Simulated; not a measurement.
# Al2Si3N: from a guess to a relaxed structure, part 3 of 3

Where does this trial cell of Al2Si3N go when cell and atoms are let free?

DFT PBE, scalar-relativistic, plane waves, PAW. The steps go on from the part before.

### Step 6. Relaxation on the finer mesh

The end of the coarse run is made exact in the group found at a tolerance of 0.06 Å and reduced to its primitive cell.

File input.yaml:

```yaml
crystal:
  lattice:
    - [4.4905523573, 0.0, 0.0]
    - [-2.2452761786, 3.8889324184, 0.0]
    - [0.0, 0.0, 5.1588826141]
  atoms:
    - { symbol: Al, position: [0.3333333333, 0.6666666667, 0.5344569339] }
    - { symbol: Al, position: [0.6666666667, 0.3333333333, 0.5344569339] }
    - { symbol: Si, position: [0.3333333333, 0.6666666667, 0.0439819445] }
    - { symbol: Si, position: [0.6666666667, 0.3333333333, 0.0439819445] }
    - { symbol: Si, position: [0.0, 0.0, 0.6643661214] }
    - { symbol: "N", position: [0.0, 0.0, 0.005955222] }
basis:
  ecutwfc: 420
kpoints:
  mp_grid: { grid: [12, 12, 8] }
hamiltonian:
  xc: pbe
scf:
  occupations: { method: gaussian, width: 0.1 }
output:
  forces: true
  stress: true
  eigenvalues: true
relax:
  adjacent_minimum: "off"
  f_tol: 0.01
  max_steps: 80
  cell: { stress_tol: 0.05 }
```

Launch:

```console
$ dft run input.yaml --threads 1 --pin off --max-ram 2560MiB --backend cpu --events-out ev --progress --plain --runs-dir out
```

What it wrote:

```text
Warning: RAYON_NUM_THREADS=1 ignored (pool sized by the plan → 1); use --threads N
Engine: dft, aarch64-unknown-linux-gnu
Pseudopotentials: kind: paw
Pseudopotential: Al, paw, valence charge 3, recommended cutoff 420 eV (normal), Al.paw
Pseudopotential: Si, paw, valence charge 4, recommended cutoff 420 eV (normal), Si.paw
Pseudopotential: N, paw, valence charge 5, recommended cutoff 420 eV (normal), N.paw
Functional definition: PBE
  parameter kappa = 0.804
  parameter beta = 0.06672455060314922
  exchange = pbe_x(kappa = kappa, mu = beta*pi^2/3)
  correlation = pbe_c(beta = beta)
Crystal: 6 atoms, lattice volume = 90.092 Å³
Basis set: ecut = 420 eV, 1811 PW (Γ), exchange–correlation on 64×64×72 points (8 copies of the dense FFT grid, shifted against one another)
Bands: 18, of which v1, the nominal top of the filled ones, is band 12 counted from 1 (11 counted from 0)
Symmetry: 12 space group operations
Space group: P6mm (ITA 183), of the structure as read, at distance tolerance 4.5e-5 Å
k-points: 95 of 1152 (time reversal used)
Non-local potential: Al, projectors of the file, l = 0: 2, l = 1: 2, l = 2: 1
Non-local potential: Si, projectors of the file, l = 0: 2, l = 1: 2, l = 2: 2
Non-local potential: N, projectors of the file, l = 0: 2, l = 1: 2, l = 2: 1
PAW form: soft (Blöchl's): semilocal exchange-correlation on the pseudo side does not see the compensation charge
PAW one-centre angular grid: Al, 110 points (default); XC on 64 Gauss nodes
PAW one-centre angular grid: Si, 110 points (default); XC on 64 Gauss nodes
PAW one-centre angular grid: N, 110 points (default); XC on 64 Gauss nodes
Initial density: superposition of atomic densities (neutral atoms: chi_scale 0, normalization atom), corrected by the library's trained network
Initial wavefunctions: pseudopotential atomic-orbital guess
Functional: x = pbe(κ = 0.804, μ = 0.2195149727645171), c = pbe(β = 0.06672455060314922)
SCF iter   1: F=—  HF=-3363.399212 eV  |F-HF|=—  |Δ(HF+E_count)|=         —  Δρ=5.80e-3  dr2=5.81e-2  ethr=1.77e-3  ⟨swp⟩=6.8  Hψ=10781  notcnv=0
preconditioner: auto → Kerker (q_TF=auto, 2.173 Å⁻¹)  [metal: Δε(μ)=0.004 eV  Ē_g=8.199 eV  σ=0.100 eV  W_gap=0.02  n_scr=20 (ndim 8)  ℏωp=18.8 eV  f_vac=0.000  D(μ)=2.44/eV (n_scr^D=20)]
SCF iter   2: F=—  HF=-3363.392383 eV  |F-HF|=—  |Δ(HF+E_count)|=   6.83e-3  Δρ=2.91e-3  dr2=1.68e-2  ethr=2.52e-4  ⟨swp⟩=1.0  Hψ=2470  notcnv=0  defer=1
SCF iter   3: F=—  HF=-3363.389546 eV  |F-HF|=—  |Δ(HF+E_count)|=   2.84e-3  Δρ=4.05e-4  dr2=1.92e-4  ethr=7.29e-5  ⟨swp⟩=2.4  Hψ=2453  notcnv=0  defer=1
SCF iter   4: F=—  HF=-3363.389530 eV  |F-HF|=—  |Δ(HF+E_count)|=   1.57e-5  Δρ=9.59e-5  dr2=9.98e-6  ethr=8.36e-7  ⟨swp⟩=2.3  Hψ=2709  notcnv=0  defer=1
SCF iter   5: F=—  HF=-3363.389584 eV  |F-HF|=—  |Δ(HF+E_count)|=   5.39e-5  Δρ=2.62e-5  dr2=1.10e-6  ethr=4.34e-8  ⟨swp⟩=2.4  Hψ=2742  notcnv=0  defer=1
SCF iter   6: F=-3363.389584 eV  HF=-3363.389584 eV  |F-HF|=8.66e-10  |Δ(HF+E_count)|=   2.54e-7  Δρ=6.22e-6  dr2=6.97e-8  ethr=4.35e-10  ⟨swp⟩=7.3  Hψ=9449  notcnv=0
SCF 1 converged in 6 iterations: F = -3363.389584 eV  dr2 = 6.97e-8
relax step   1: F+E_penalty+E_count = -3363.38958418 eV  Δ(F+E_penalty+E_count) = +0.000e0 eV  max|allowed force component| = 8.382e-2 eV/Å  Δτ_max = 0.0000 Å  P = -0.298 GPa  Ω = 90.092 Å³  (6 SCF iters, dr2 threshold 1.00e-7 eV, accepted)
Crystal: 6 atoms, lattice volume = 89.670 Å³
Basis set: ecut = 420 eV, 1763 PW (Γ), exchange–correlation on 64×64×72 points (8 copies of the dense FFT grid, shifted against one another)
Initial density: handed on by an earlier stage of this run
Initial wavefunctions: those handed on with the density
iter 1 solved again at ethr=1.18e-5 eV; its pass at ethr=3.10e-3 eV (dr2=2.71e-3 eV) is discarded
SCF iter   1: F=—  HF=-3363.391706 eV  |F-HF|=—  |Δ(HF+E_count)|=         —  Δρ=2.62e-3  dr2=2.75e-3  ethr=1.18e-5  ⟨swp⟩=2.2  Hψ=10793  notcnv=0
preconditioner: auto → Kerker (q_TF=auto, 2.175 Å⁻¹)  [metal: Δε(μ)=0.018 eV  Ē_g=8.231 eV  σ=0.100 eV  W_gap=0.10  n_scr=20 (ndim 8)  ℏωp=18.8 eV  f_vac=0.000  D(μ)=2.39/eV (n_scr^D=20)]
SCF iter   2: F=—  HF=-3363.391282 eV  |F-HF|=—  |Δ(HF+E_count)|=   4.23e-4  Δρ=1.35e-3  dr2=8.38e-4  ethr=1.18e-5  ⟨swp⟩=1.0  Hψ=1710  notcnv=0
SCF iter   3: F=—  HF=-3363.391127 eV  |F-HF|=—  |Δ(HF+E_count)|=   1.55e-4  Δρ=1.08e-4  dr2=1.19e-5  ethr=3.64e-6  ⟨swp⟩=2.6  Hψ=2638  notcnv=0
SCF iter   4: F=—  HF=-3363.391151 eV  |F-HF|=—  |Δ(HF+E_count)|=   2.33e-5  Δρ=1.96e-5  dr2=3.67e-7  ethr=5.18e-8  ⟨swp⟩=2.7  Hψ=2899  notcnv=0
iter 5 did not close the SCF: its close was put off for the readings that it lacked (scf_convergence_deferred on its scf_iter line)
SCF iter   5: F=-3363.391151 eV  HF=-3363.391151 eV  |F-HF|=1.39e-9  |Δ(HF+E_count)|=   2.40e-8  Δρ=3.60e-6  dr2=1.62e-8  ethr=1.59e-9  ⟨swp⟩=2.3  Hψ=2840  notcnv=0
SCF iter   6: F=-3363.391151 eV  HF=-3363.391151 eV  |F-HF|=5.41e-11  |Δ(HF+E_count)|=   2.01e-9  Δρ=8.78e-7  dr2=1.18e-9  ethr=7.04e-11  ⟨swp⟩=1.1  Hψ=4905  notcnv=0
SCF 2 converged in 6 iterations: F = -3363.391151 eV  dr2 = 1.18e-9
relax step   2: F+E_penalty+E_count = -3363.39115078 eV  Δ(F+E_penalty+E_count) = -1.567e-3 eV  max|allowed force component| = 1.041e-1 eV/Å  Δτ_max = 0.0269 Å  P = +0.018 GPa  Ω = 89.670 Å³  energy of the carried Pulay correction = +3.393e-4 eV  (6 SCF iters, dr2 threshold 6.00e-7 eV, accepted)
Crystal: 6 atoms, lattice volume = 89.799 Å³
iter 1 solved again at ethr=2.27e-6 eV; its pass at ethr=3.10e-3 eV (dr2=5.23e-4 eV) is discarded
SCF iter   1: F=—  HF=-3363.392097 eV  |F-HF|=—  |Δ(HF+E_count)|=         —  Δρ=1.12e-3  dr2=5.21e-4  ethr=2.27e-6  ⟨swp⟩=2.4  Hψ=10644  notcnv=0
preconditioner: auto → Kerker (q_TF=auto, 2.174 Å⁻¹)  [metal: Δε(μ)=0.019 eV  Ē_g=8.224 eV  σ=0.100 eV  W_gap=0.11  n_scr=20 (ndim 8)  ℏωp=18.8 eV  f_vac=0.000  D(μ)=2.42/eV (n_scr^D=20)]
SCF iter   2: F=—  HF=-3363.392065 eV  |F-HF|=—  |Δ(HF+E_count)|=   3.20e-5  Δρ=5.71e-4  dr2=1.54e-4  ethr=2.27e-6  ⟨swp⟩=1.0  Hψ=1710  notcnv=0
SCF iter   3: F=—  HF=-3363.392036 eV  |F-HF|=—  |Δ(HF+E_count)|=   2.96e-5  Δρ=4.76e-5  dr2=2.72e-6  ethr=6.71e-7  ⟨swp⟩=2.1  Hψ=2781  notcnv=0
iter 4 did not close the SCF: its close was put off for the readings that it lacked (scf_convergence_deferred on its scf_iter line)
SCF iter   4: F=-3363.392035 eV  HF=-3363.392035 eV  |F-HF|=2.93e-9  |Δ(HF+E_count)|=   4.62e-7  Δρ=1.08e-5  dr2=6.43e-8  ethr=1.18e-8  ⟨swp⟩=2.4  Hψ=2803  notcnv=0
iter 5 did not close the SCF: its close was put off for the readings that it lacked (scf_convergence_deferred on its scf_iter line)
SCF iter   5: F=-3363.392035 eV  HF=-3363.392035 eV  |F-HF|=6.07e-10  |Δ(HF+E_count)|=   8.01e-9  Δρ=1.84e-6  dr2=2.78e-9  ethr=2.80e-10  ⟨swp⟩=2.5  Hψ=2656  notcnv=0
SCF iter   6: F=-3363.392035 eV  HF=-3363.392035 eV  |F-HF|=3.50e-11  |Δ(HF+E_count)|=  1.96e-10  Δρ=3.65e-7  dr2=1.70e-10  ethr=1.21e-11  ⟨swp⟩=1.0  Hψ=5028  notcnv=0
SCF 3 converged in 6 iterations: F = -3363.392035 eV  dr2 = 1.70e-10
relax step   3: F+E_penalty+E_count = -3363.39203517 eV  Δ(F+E_penalty+E_count) = -8.844e-4 eV  max|allowed force component| = 3.307e-2 eV/Å  Δτ_max = 0.0117 Å  P = -0.052 GPa  Ω = 89.799 Å³  energy of the carried Pulay correction = +2.355e-4 eV  (6 SCF iters, dr2 threshold 6.00e-7 eV, accepted)
Crystal: 6 atoms, lattice volume = 89.782 Å³
iter 1 solved again at ethr=9.69e-7 eV; its pass at ethr=3.10e-3 eV (dr2=2.23e-4 eV) is discarded
SCF iter   1: F=—  HF=-3363.392091 eV  |F-HF|=—  |Δ(HF+E_count)|=         —  Δρ=4.05e-4  dr2=2.22e-4  ethr=9.69e-7  ⟨swp⟩=1.7  Hψ=9821  notcnv=0
preconditioner: auto → Kerker (q_TF=auto, 2.174 Å⁻¹)  [metal: Δε(μ)=0.030 eV  Ē_g=8.228 eV  σ=0.100 eV  W_gap=0.16  n_scr=20 (ndim 8)  ℏωp=18.8 eV  f_vac=0.000  D(μ)=2.41/eV (n_scr^D=20)]
SCF iter   2: F=—  HF=-3363.392060 eV  |F-HF|=—  |Δ(HF+E_count)|=   3.13e-5  Δρ=1.91e-4  dr2=5.48e-5  ethr=9.67e-7  ⟨swp⟩=1.0  Hψ=1710  notcnv=0
SCF iter   3: F=—  HF=-3363.392094 eV  |F-HF|=—  |Δ(HF+E_count)|=   3.45e-5  Δρ=2.25e-5  dr2=5.02e-7  ethr=2.38e-7  ⟨swp⟩=2.2  Hψ=2466  notcnv=0
iter 4 did not close the SCF: its close was put off for the readings that it lacked (scf_convergence_deferred on its scf_iter line)
SCF iter   4: F=-3363.392094 eV  HF=-3363.392094 eV  |F-HF|=1.12e-9  |Δ(HF+E_count)|=   5.44e-8  Δρ=3.99e-6  dr2=1.39e-8  ethr=2.18e-9  ⟨swp⟩=2.6  Hψ=2851  notcnv=0
iter 5 did not close the SCF: its close was put off for the readings that it lacked (scf_convergence_deferred on its scf_iter line)
SCF iter   5: F=-3363.392094 eV  HF=-3363.392094 eV  |F-HF|=2.41e-11  |Δ(HF+E_count)|=  8.30e-10  Δρ=6.10e-7  dr2=3.26e-10  ethr=6.06e-11  ⟨swp⟩=2.1  Hψ=2592  notcnv=0
SCF iter   6: F=-3363.392094 eV  HF=-3363.392094 eV  |F-HF|=1.82e-12  |Δ(HF+E_count)|=  2.77e-11  Δρ=8.51e-8  dr2=8.19e-12  ethr=1.42e-12  ⟨swp⟩=1.0  Hψ=4759  notcnv=0
SCF 4 converged in 6 iterations: F = -3363.392094 eV  dr2 = 8.19e-12
relax step   4: F+E_penalty+E_count = -3363.39209413 eV  Δ(F+E_penalty+E_count) = -5.896e-5 eV  max|allowed force component| = 1.611e-2 eV/Å  Δτ_max = 0.0027 Å  P = +0.017 GPa  Ω = 89.782 Å³  energy of the carried Pulay correction = +2.491e-4 eV  (6 SCF iters, dr2 threshold 6.83e-8 eV, accepted)
Crystal: 6 atoms, lattice volume = 89.800 Å³
iter 1 solved again at ethr=1.56e-7 eV; its pass at ethr=3.10e-3 eV (dr2=3.59e-5 eV) is discarded
SCF iter   1: F=—  HF=-3363.392080 eV  |F-HF|=—  |Δ(HF+E_count)|=         —  Δρ=1.56e-4  dr2=3.67e-5  ethr=1.56e-7  ⟨swp⟩=2.0  Hψ=9894  notcnv=0
preconditioner: auto → Kerker (q_TF=auto, 2.174 Å⁻¹)  [metal: Δε(μ)=0.023 eV  Ē_g=8.226 eV  σ=0.100 eV  W_gap=0.13  n_scr=20 (ndim 8)  ℏωp=18.8 eV  f_vac=0.000  D(μ)=2.42/eV (n_scr^D=20)]
SCF iter   2: F=—  HF=-3363.392122 eV  |F-HF|=—  |Δ(HF+E_count)|=   4.24e-5  Δρ=8.07e-5  dr2=1.13e-5  ethr=1.56e-7  ⟨swp⟩=1.0  Hψ=1710  notcnv=0
SCF iter   3: F=—  HF=-3363.392117 eV  |F-HF|=—  |Δ(HF+E_count)|=   4.71e-6  Δρ=7.74e-6  dr2=7.23e-8  ethr=4.90e-8  ⟨swp⟩=2.6  Hψ=2628  notcnv=0
iter 4 did not close the SCF: its close was put off for the readings that it lacked (scf_convergence_deferred on its scf_iter line)
SCF iter   4: F=-3363.392117 eV  HF=-3363.392117 eV  |F-HF|=1.80e-9  |Δ(HF+E_count)|=   5.38e-9  Δρ=2.31e-6  dr2=6.84e-9  ethr=3.14e-10  ⟨swp⟩=2.3  Hψ=2695  notcnv=0
iter 5 did not close the SCF: its close was put off for the readings that it lacked (scf_convergence_deferred on its scf_iter line)
SCF iter   5: F=-3363.392117 eV  HF=-3363.392117 eV  |F-HF|=5.91e-12  |Δ(HF+E_count)|=  2.41e-10  Δρ=4.22e-7  dr2=2.74e-10  ethr=2.97e-11  ⟨swp⟩=2.1  Hψ=2533  notcnv=0
SCF iter   6: F=-3363.392117 eV  HF=-3363.392117 eV  |F-HF|=1.36e-12  |Δ(HF+E_count)|=  4.46e-11  Δρ=1.13e-7  dr2=2.08e-11  ethr=1.19e-12  ⟨swp⟩=1.0  Hψ=4845  notcnv=0
SCF 5 converged in 6 iterations: F = -3363.392117 eV  dr2 = 2.08e-11
relax step   5: F+E_penalty+E_count = -3363.39211736 eV  Δ(F+E_penalty+E_count) = -2.323e-5 eV  max|allowed force component| = 9.711e-4 eV/Å  Δτ_max = 0.0016 Å  P = -0.009 GPa  Ω = 89.800 Å³  energy of the carried Pulay correction = +2.341e-4 eV  (6 SCF iters, dr2 threshold 1.62e-8 eV, accepted)
Basis set: ecut = 420 eV, 1763 PW (Γ), exchange–correlation on 60×60×72 points (8 copies of the dense FFT grid, shifted against one another)
Initial wavefunctions: pseudopotential atomic-orbital guess (no wavefunctions were taken with the density)
iter 1 solved again at ethr=2.95e-7 eV; its pass at ethr=3.10e-3 eV (dr2=6.78e-5 eV) is discarded
SCF iter   1: F=—  HF=-3363.391924 eV  |F-HF|=—  |Δ(HF+E_count)|=         —  Δρ=1.15e-5  dr2=2.74e-8  ethr=2.95e-7  ⟨swp⟩=3.0  Hψ=15257  notcnv=0
eigensolver tolerance schedule: the retry pair's looser diagonalisation over-reported the residual by 2473.29 of it (diagonalisation noise at 0.31 of the residual, at the tolerance the schedule requests for it); recorded, not acted on — ethr = c·dr2/N_el stays at c = 1.0e-1
preconditioner: auto → Kerker (q_TF=auto, 2.174 Å⁻¹)  [metal: Δε(μ)=0.024 eV  Ē_g=8.227 eV  σ=0.100 eV  W_gap=0.13  n_scr=20 (ndim 8)  ℏωp=18.8 eV  f_vac=0.000  D(μ)=2.42/eV (n_scr^D=20)]
SCF iter   2: F=—  HF=-3363.391883 eV  |F-HF|=—  |Δ(HF+E_count)|=   4.11e-5  Δρ=5.89e-6  dr2=4.75e-9  ethr=1.19e-10  ⟨swp⟩=3.3  Hψ=3658  notcnv=0
SCF iter   3: F=—  HF=-3363.391883 eV  |F-HF|=—  |Δ(HF+E_count)|=   1.56e-8  Δρ=2.24e-6  dr2=6.84e-10  ethr=2.07e-11  ⟨swp⟩=2.1  Hψ=2668  notcnv=0
iter 4 did not close the SCF: its close was put off for the readings that it lacked (scf_convergence_deferred on its scf_iter line)
SCF iter   4: F=-3363.391883 eV  HF=-3363.391883 eV  |F-HF|=5.00e-12  |Δ(HF+E_count)|=   2.90e-9  Δρ=2.04e-7  dr2=2.41e-11  ethr=2.97e-12  ⟨swp⟩=2.0  Hψ=2778  notcnv=0
iter 5 did not close the SCF: its close was put off for the readings that it lacked (scf_convergence_deferred on its scf_iter line)
SCF iter   5: F=-3363.391883 eV  HF=-3363.391883 eV  |F-HF|=1.36e-12  |Δ(HF+E_count)|=  1.00e-11  Δρ=4.89e-8  dr2=3.14e-12  ethr=1.00e-12  ⟨swp⟩=1.0  Hψ=1710  notcnv=0
iter 6 did not close the SCF: its close was put off for the readings that it lacked (scf_convergence_deferred on its scf_iter line)
SCF iter   6: F=-3363.391883 eV  HF=-3363.391883 eV  |F-HF|=4.55e-13  |Δ(HF+E_count)|=  4.55e-13  Δρ=1.20e-8  dr2=1.80e-13  ethr=1.00e-12  ⟨swp⟩=1.0  Hψ=1710  notcnv=0
iter 7 did not close the SCF: its close was put off for the readings that it lacked (scf_convergence_deferred on its scf_iter line)
SCF iter   7: F=-3363.391883 eV  HF=-3363.391883 eV  |F-HF|=1.82e-12  |Δ(HF+E_count)|=  9.09e-13  Δρ=3.02e-9  dr2=7.69e-15  ethr=1.00e-12  ⟨swp⟩=1.0  Hψ=1710  notcnv=0
SCF iter   8: F=-3363.391883 eV  HF=-3363.391883 eV  |F-HF|=0.00e0  |Δ(HF+E_count)|=  1.36e-12  Δρ=8.37e-10  dr2=4.51e-16  ethr=1.00e-12  ⟨swp⟩=1.1  Hψ=3879  notcnv=0
SCF 6 converged in 8 iterations: F = -3363.391883 eV  dr2 = 4.51e-16
relax step   6: F+E_penalty+E_count = -3363.39188332 eV  Δ(F+E_penalty+E_count) = +2.340e-4 eV  max|allowed force component| = 9.780e-4 eV/Å  Δτ_max = 0.0000 Å  P = -0.013 GPa  Ω = 89.800 Å³  stress off target by 2.12e-2 GPa  SCF on the basis re-selected at this cell (its energy is not comparable with the rows above)  (8 SCF iters)
basis re-selected at this cell: Δ(F+E_penalty+E_count) = +2.340e-4 eV, ΔP = -0.005 GPa vs the last step (what re-selecting the basis moved, of the pressure what is left beyond the Pulay correction that the steps carried, after the strain that the cell walked since its last selection, with what the two solves' SCF thresholds leave and, on support functions, any second-order correction that the steps lacked; it is no measure of the basis error at this ecutwfc). The dense FFT grid was sized anew with the basis: this SCF ran on 30×30×36 points, the steps before it on 32×32×36, so part of this shift can come from that change (see relax.cell in the input reference). This SCF's stress stands 2.12e-2 GPa from its target on what of the cell is left free (relax.cell.stress_tol is 5.00e-2 GPa) and its largest allowed force component is 9.78e-4 eV/Å (relax.f_tol is 1.00e-2 eV/Å): within both
SCF converged after 8 iterations
Free energy (F): -3363.391883 eV
Harris-Foulkes:  -3363.391883 eV  (|F-HF|=0.00e0)
Internal energy: -3363.379798 eV  (E = F + TS)
E sigma→0 (E₀):  -3363.385841 eV
Entropy (-TS):   -0.012085 eV (-2.014 meV/atom)
Fermi energy:    8.028198 eV
--- Per-component energies (eV) ---
  E_band       = 61.239653
  E_kinetic    = 292.207147
  E_local      = -291.348372  (includes V_loc(G=0)·N_el)
  E_nonlocal   = 144.116927
  E_hartree    = 110.962130
  E_xc         = -304.766313
  E_vxc        = -273.980590  (∫ρ·V_xc dr)
  E_paw        = -2598.187186  (= ΣΔE_a)
  E_vpaw       = -31.679819  (= ΣTr[D̂ρ^β])
  E_aug_tail   = 0.000100  (compensation charges beyond the density's cutoff)
  E_ewald      = -716.364232
  E_smearing   = -0.012085  (= −TS)
  E_closure    = 0.000000  (closes the sum)
  Σ components = -3363.391883   (vs F -3363.391883, Δ=0.00e0)
--- Forces (eV/Å), atoms counted from 1 ---
  atom   1  Al    -0.00000000     0.00000000    -0.00092512
  atom   2  Al     0.00000000    -0.00000000    -0.00092512
  atom   3  Si    -0.00000000    -0.00000000     0.00097758
  atom   4  Si     0.00000000     0.00000000     0.00097758
  atom   5  Si     0.00000000     0.00000000     0.00038804
  atom   6  N      0.00000000    -0.00000000    -0.00049556
  max |Σ_I F_I| component: 2.59e-6 eV/Å
--- Stress (GPa, compression-positive) ---
       -0.009374       0.000000       0.000000
        0.000000      -0.009374       0.000000
        0.000000       0.000000      -0.021203
  P = ⅓ Tr σ = -0.0133 GPa (-0.133 kbar)
--- Band table (eV; the first three rows and the last of 95) ---
  k-point 0: bands = ["-7.1704", "-1.9818", "0.0898", "2.5960", "3.7774", "3.7774", "4.5923", "5.1526", "5.1526", "6.0434", "7.6482", "7.6482", "8.7572", "8.9310", "9.0185", "9.0185", "12.4837", "12.4837"]
  k-point 1: bands = ["-7.1533", "-2.0255", "-0.0901", "2.9628", "3.8079", "3.8079", "4.6477", "5.2185", "5.2185", "5.9242", "7.5269", "7.5269", "8.6470", "8.6852", "8.6852", "8.9654", "12.9854", "12.9854"]
  k-point 2: bands = ["-7.1109", "-2.1461", "-0.3806", "3.7395", "3.8865", "3.8865", "4.7985", "5.4077", "5.4077", "5.7480", "7.2488", "7.2488", "8.0208", "8.0208", "8.0705", "9.3486", "12.6223", "13.9569"]
  k-point 94: bands = ["-6.5531", "-0.7266", "-0.7266", "0.1992", "1.0594", "1.0594", "5.1065", "6.2570", "6.5338", "6.5338", "8.6940", "8.6940", "10.0076", "11.0962", "11.0962", "11.8712", "12.2240", "12.2240"]
--- Relaxed structure (5 steps of the walk, 5 accepted, 1 SCFs on fresh bases) ---
  F+E_penalty+E_count = -3363.39188332 eV   max|allowed force component| = 9.780e-4 eV/Å   (the final SCF, on the basis selected at the relaxed cell)
  cell:  # Å, volume = 89.8003 Å³
    - [4.4797001452433785, -2.8797792120147617e-11, 1.0289091810050981e-33]
    - [-2.2398500725967496, 3.8795341271320045, -1.1270593641386146e-33]
    - [1.1820420436149745e-33, -8.12653904985295e-34, 5.167128410937552]
  atoms:
    - { symbol: Al, position: [0.33333333333333315, 0.6666666666666664, 0.5330339811839393] }
    - { symbol: Al, position: [0.6666666666666665, 0.3333333333333332, 0.5330339811839393] }
    - { symbol: Si, position: [0.33333333333333315, 0.6666666666666664, 0.042402350958865596] }
    - { symbol: Si, position: [0.6666666666666665, 0.3333333333333332, 0.042402350958865596] }
    - { symbol: Si, position: [-4.224827292168553e-36, 5.8465076036434666e-36, 0.6678845541651272] }
    - { symbol: N, position: [-9.302293497022377e-35, 1.4100400690525158e-35, 0.008441881749262733] }
```

It took 1.7 min on 1 thread of Arm Neoverse V1, shared host; peak memory 0.42 GiB.

The steps of the relaxation:

```
step  E - E(step 1) (eV/cell)  largest force component (eV/Å)  pressure (GPa)  volume (Å³)
   1                   0.0000                          0.0838           -0.30        90.09
   2                  -0.0016                          0.1041            0.02        89.67
   3                  -0.0025                          0.0331           -0.05        89.80
   4                  -0.0025                          0.0161            0.02        89.78
   5                  -0.0025                          0.0010           -0.01        89.80
   6                  -0.0023                          0.0010           -0.01        89.80
```

Step 1 is the start. Step 6 repeats the geometry before it on a plane-wave basis chosen anew for that cell, so its energy need not be comparable with the rows above.

|  | before | after | change |
| --- | --- | --- | --- |
| a (Å) | 4.491 | 4.480 | -0.2 % |
| b (Å) | 4.491 | 4.480 | -0.2 % |
| c (Å) | 5.159 | 5.167 | +0.2 % |
| volume (Å³/atom) | 15.02 | 14.97 | -0.3 % |
| shortest distance (Å) | 1.762 | 1.760 | -0.1 % |
| space group (0.01 Å) | P6mm | P6mm | same |

The run keeps the 12 symmetry operations of the start, so it could not have lowered the symmetry.

### Step 7. Outcome

What follows sums up all 3 parts. Changes of volume or cell count from the first structure of part 1.

```
                                                              quantity                                                                       value
                                symmetry at the end (tolerance 0.05 Å)                                                  space group P6mm (No. 183)
                                                     conventional cell  a = 4.480 Å, b = 4.480 Å, c = 5.167 Å, α = 90.00°, β = 90.00°, γ = 120.00°
                                                                volume                                                               14.97 Å³/atom
energy over the elements (uncorrected; H, N, O, F and Cl as molecules)                                                               +0.51 eV/atom
                                                       gap on the mesh                                                                none (metal)
```

**Reading.** The space group P6mm (No. 183) is kept, and the volume per atom shrinks by 16.0 % from the first guess. With a positive formation energy it can't be a ground state. No finished test with a distortion of lower symmetry is shown, so the end may be a saddle point. A spin-polarised run here lost its starting moments, which speaks against magnetism, though one start doesn't rule it out. Where forces pass 15 eV/Å atoms stand far too close, the PAW spheres overlap strongly and those numbers are rough. Other magnetic orders were not searched.
